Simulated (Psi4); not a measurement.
# Na2F2 ((NaF)2 ring): HF/STO-3G

What is the vertical ionisation energy of Na2F2 ((NaF)2 ring) at HF/STO-3G? 

The results are computed with Psi4 1.11.

1 further run of the same task is left out (set aside as unsound or not needed).

## (1) Starting point

The species is Na2F2 (4 atoms), meant as a singlet with charge 0. The shape comes from GFN2-xTB, which is rough for such elements, and wasn't checked as a minimum.

Bond lengths: Na1–F2 1.901 Å, F2–Na3 1.899 Å, Na1–F4 1.902 Å, Na3–F4 1.901 Å. Angles: Na1–F2–Na3 92.2°, F2–Na1–F4 87.8°, F2–Na3–F4 87.9°, Na1–F4–Na3 92.1°.

## (2) Energy and forces at HF/STO-3G

The input, input.json:

```json
{
  "schema_name": "qcschema_input",
  "schema_version": 1,
  "molecule": {
    "schema_name": "qcschema_molecule",
    "schema_version": 2,
    "symbols": ["Na", "F", "Na", "F"],
    "geometry": [-0.03327808, -2.4177156, 0.92229973, -1.83496186, 0.62325057, 1.56503338, 0.03178519, 2.41610934, -0.92080685, 1.83645475, -0.62164431, -1.56654516],
    "molecular_charge": 0,
    "molecular_multiplicity": 1,
    "fix_symmetry": "c1",
    "fix_com": true,
    "fix_orientation": true
  },
  "driver": "gradient",
  "model": {
    "method": "hf",
    "basis": "STO-3G"
  },
  "keywords": {
    "puream": true,
    "e_convergence": 1e-09,
    "d_convergence": 1e-08,
    "scf_type": "pk",
    "scf_properties": ["WIBERG_LOWDIN_INDICES", "MULLIKEN_CHARGES", "LOWDIN_CHARGES"]
  }
}
```

On the command line:

```console
$ psi4 --qcschema input.json -n 1 --memory 1600MB
```

stdout:

```text
Psi4 1.11 release

gradient() will perform analytic gradient computation.

   => Loading Basis Set <=

    Name: STO-3G
    Role: ORBITAL
    Keyword: BASIS

         ---------------------------------------------------------
                                   SCF
                              RHF Reference
                        1 Threads,   1525 MiB Core
         ---------------------------------------------------------

  ==> Geometry <==

    Molecular point group: c1
    Full point group: C1

    Geometry (in Bohr), charge = 0, multiplicity = 1:

       Center              X                  Y                   Z               Mass
    ------------   -----------------  -----------------  -----------------  -----------------
         NA          -0.033278080000    -2.417715600000     0.922299730000    22.989769282000
         F           -1.834961860000     0.623250570000     1.565033380000    18.998403162730
         NA           0.031785190000     2.416109340000    -0.920806850000    22.989769282000
         F            1.836454750000    -0.621644310000    -1.566545160000    18.998403162730

  Running in c1 symmetry.

  Rotational constants: A =      0.25517  B =      0.19565  C =      0.11074 [cm^-1]
  Rotational constants: A =   7649.77870  B =   5865.54184  C =   3319.94327 [MHz]
  Nuclear repulsion =  149.893325599997354

  Charge       = 0
  Multiplicity = 1
  Electrons    = 40
  Nalpha       = 20
  Nbeta        = 20

  ==> Algorithm <==

  SCF Algorithm Type is PK.
  DIIS enabled.
  MOM disabled.
  Fractional occupation disabled.
  Guess Type is SAD.
  Energy threshold   = 1.00e-09
  Density threshold  = 1.00e-08
  Integral threshold = 1.00e-12

  ==> Primary Basis <==

  Basis Set: STO-3G
    Blend: STO-3G
    Number of shells: 16
    Number of basis functions: 28
    Number of Cartesian functions: 28
    Spherical Harmonics?: true
    Max angular momentum: 1

  ==> Integral Setup <==

  Using in-core PK algorithm.
   Calculation information:
      Number of atoms:                   4
      Number of AO shells:              16
      Number of primitives:             48
      Number of atomic orbitals:        28
      Number of basis functions:        28

      Integral cutoff                 1.00e-12
      Number of threads:                 1

  Performing in-core PK
  Using 165242 doubles for integral storage.
  We computed 8233 shell quartets total.
  Whereas there are 9316 unique shell quartets.

  ==> DiskJK: Disk-Based J/K Matrices <==

    J tasked:                  Yes
    K tasked:                  Yes
    wK tasked:                  No
    Memory [MiB]:             1144
    Schwarz Cutoff:          1E-12

  Minimum eigenvalue in the overlap matrix is 3.4634467150E-01.
  Reciprocal condition number of the overlap matrix is 1.8115710118E-01.
    Using symmetric orthogonalization.

  ==> Pre-Iterations <==

  SCF Guess: Superposition of Atomic Densities via on-the-fly atomic UHF (no occupation information).

   -------------------------
    Irrep   Nso     Nmo
   -------------------------
     A         28      28
   -------------------------
    Total      28      28
   -------------------------

  ==> Iterations <==

                        Total Energy        Delta E     RMS |[F,P]|

   @RHF iter SAD:  -513.48641946435657   -5.13486e+02   0.00000e+00
   @RHF iter   1:  -515.74269708649990   -2.25628e+00   1.28143e-02 DIIS/ADIIS
   @RHF iter   2:  -515.85310643970399   -1.10409e-01   2.69678e-03 DIIS/ADIIS
   @RHF iter   3:  -515.85555886456257   -2.45242e-03   3.91383e-04 DIIS/ADIIS
   @RHF iter   4:  -515.85567473116021   -1.15867e-04   8.92687e-05 DIIS
   @RHF iter   5:  -515.85568322624840   -8.49509e-06   5.48437e-06 DIIS
   @RHF iter   6:  -515.85568325506813   -2.88197e-08   7.70441e-07 DIIS
   @RHF iter   7:  -515.85568325556426   -4.96129e-10   1.21216e-07 DIIS
   @RHF iter   8:  -515.85568325558086   -1.65983e-11   2.42083e-08 DIIS
   @RHF iter   9:  -515.85568325558154   -6.82121e-13   3.59577e-09 DIIS
  Energy and wave function converged.

  ==> Post-Iterations <==

    Orbital Energies [Eh]
    ---------------------

    Doubly Occupied:

       1A    -40.104323     2A    -40.103665     3A    -25.482007
       4A    -25.481442     5A     -2.676588     6A     -2.675883
       7A     -1.343318     8A     -1.341200     9A     -1.332169
      10A     -1.330904    11A     -1.330298    12A     -1.327454
      13A     -1.140252    14A     -1.131536    15A     -0.219357
      16A     -0.200093    17A     -0.194400    18A     -0.181613
      19A     -0.179697    20A     -0.153137

    Virtual:

      21A      0.523199    22A      0.553948    23A      0.780711
      24A      0.825297    25A      0.909500    26A      0.965476
      27A      0.976710    28A      1.195108

    Final Occupation by Irrep:
              A
    DOCC [    20 ]
    NA   [    20 ]
    NB   [    20 ]

  @RHF Final Energy:  -515.85568325558154

   => Energetics <=

    Nuclear Repulsion Energy =            149.8933255999973539
    One-Electron Energy =               -1035.6393472318466138
    Two-Electron Energy =                 369.8903383762677777
    Total Energy =                       -515.8556832555815390

Computation Completed

Properties will be evaluated at   0.000000,   0.000000,   0.000000 [a0]

Properties computed using the SCF density matrix

 Multipole Moments:

 ------------------------------------------------------------------------------------
     Multipole            Electronic (a.u.)      Nuclear  (a.u.)        Total (a.u.)
 ------------------------------------------------------------------------------------

 L = 1.  Multiply by 2.5417464519 to convert [e a0] to [Debye]
 Dipole X            :          0.0005260           -0.0029858           -0.0024598
 Dipole Y            :          0.0000192           -0.0032125           -0.0031933
 Dipole Z            :         -0.0000157            0.0028157            0.0027999
 Magnitude           :                                                    0.0049079

 ------------------------------------------------------------------------------------
  Mulliken Charges: (a.u.)
   Center  Symbol    Alpha    Beta     Spin     Total
       1    NA     5.22716  5.22716  0.00000  0.54568
       2     F     4.77259  4.77259  0.00000 -0.54517
       3    NA     5.22750  5.22750  0.00000  0.54500
       4     F     4.77275  4.77275  0.00000 -0.54551

   Total alpha = 20.00000, Total beta = 20.00000, Total charge =  0.00000

  Lowdin Charges: (a.u.)
   Center  Symbol    Alpha    Beta     Spin     Total
       1    NA     5.25968  5.25968  0.00000  0.48065
       2     F     4.73990  4.73990  0.00000 -0.47979
       3    NA     5.26022  5.26022  0.00000  0.47956
       4     F     4.74021  4.74021  0.00000 -0.48042

  Total alpha = 20.00000, Total beta = 20.00000, Total charge =  0.00000

  Wiberg Bond Indices using Orthogonal Lowdin Orbitals:

  Irrep: 1 Size: 4 x 4

                 1                   2                   3                   4

    1     0.00000000000000     0.44765973981042     0.01687252402261     0.44754997793452
    2     0.44765973981042     0.00000000000000     0.44894854132448     0.02616185584975
    3     0.01687252402261     0.44894854132448     0.00000000000000     0.44803295865171
    4     0.44754997793452     0.02616185584975     0.44803295865171     0.00000000000000

  Atomic Valences:

 #  #
 Irrep: 1
      1:    0.912082241767542
      2:    0.922770136984640
      3:    0.913854023998791
      4:    0.921744792435969

	total time  =          0 seconds =       0.00 minutes

         ------------------------------------------------------------
                                   SCF GRAD
         ------------------------------------------------------------

  ==> Geometry <==

    Molecular point group: c1
    Full point group: C1

    Geometry (in Bohr), charge = 0, multiplicity = 1:

       Center              X                  Y                   Z               Mass
    ------------   -----------------  -----------------  -----------------  -----------------
         NA          -0.033278080000    -2.417715600000     0.922299730000    22.989769282000
         F           -1.834961860000     0.623250570000     1.565033380000    18.998403162730
         NA           0.031785190000     2.416109340000    -0.920806850000    22.989769282000
         F            1.836454750000    -0.621644310000    -1.566545160000    18.998403162730

  Nuclear repulsion =  149.893325599997354

  ==> Basis Set <==

  Basis Set: STO-3G
    Blend: STO-3G
    Number of shells: 16
    Number of basis functions: 28
    Number of Cartesian functions: 28
    Spherical Harmonics?: true
    Max angular momentum: 1

  ==> DirectJKGrad: Integral-Direct SCF Gradients <==

    Gradient:                    1
    J tasked:                  Yes
    K tasked:                  Yes
    wK tasked:                  No
    Integrals threads:           1
    Schwarz Cutoff:          1E-12

  -Total Gradient:
     Atom            X                  Y                   Z
    ------   -----------------  -----------------  -----------------
       1       -0.000678709027    -0.039124012386     0.015052922862
       2       -0.013284978619     0.004939466247     0.011184919796
       3        0.000233733902     0.038581012092    -0.014444871508
       4        0.013729953744    -0.004396465951    -0.011792971151

	total time  =          0 seconds =       0.00 minutes

    Psi4 run time: 0:00:00.64
```

The result, in JSON:

```text
{
 "driver": "gradient",
 "model": {
  "method": "hf",
  "basis": "STO-3G"
 },
 "success": true,
 "return_result": [-0.0006787090269628412, -0.03912401238582627, 0.015052922862170276, -0.013284978619027249, 0.004939466247451729, 0.01118491979577324, 0.00023373390183543952, 0.038581012091686906, -0.014444871508303148, 0.013729953744395673, -0.0043964659513040585, -0.011792971150643455],
 "properties": {
  "calcinfo_nbasis": 28,
  "calcinfo_nmo": 28,
  "calcinfo_nalpha": 20,
  "calcinfo_nbeta": 20,
  "calcinfo_natom": 4,
  "nuclear_repulsion_energy": 149.89332559999735,
  "return_energy": -515.8556832555815,
  "return_gradient": [-0.0006787090269628412, -0.03912401238582627, 0.015052922862170276, -0.013284978619027249, 0.004939466247451729, 0.01118491979577324, 0.00023373390183543952, 0.038581012091686906, -0.014444871508303148, 0.013729953744395673, -0.0043964659513040585, -0.011792971150643455],
  "scf_one_electron_energy": -1035.6393472318466,
  "scf_two_electron_energy": 369.8903383762678,
  "scf_dipole_moment": [-0.0024598019542833027, -0.0031933205792209485, 0.0027999252307813194],
  "scf_total_energy": -515.8556832555815,
  "scf_total_gradient": [-0.0006787090269628412, -0.03912401238582627, 0.015052922862170276, -0.013284978619027249, 0.004939466247451729, 0.01118491979577324, 0.00023373390183543952, 0.038581012091686906, -0.014444871508303148, 0.013729953744395673, -0.0043964659513040585, -0.011792971150643455],
  "scf_iterations": 9
 }
}
```

Run time: 1.7 s. Hardware: 1 thread of Intel Xeon Platinum 8488C (Sapphire Rapids), shared host; peak memory 0.18 GiB.

(Part 1 of 2 ends here.)
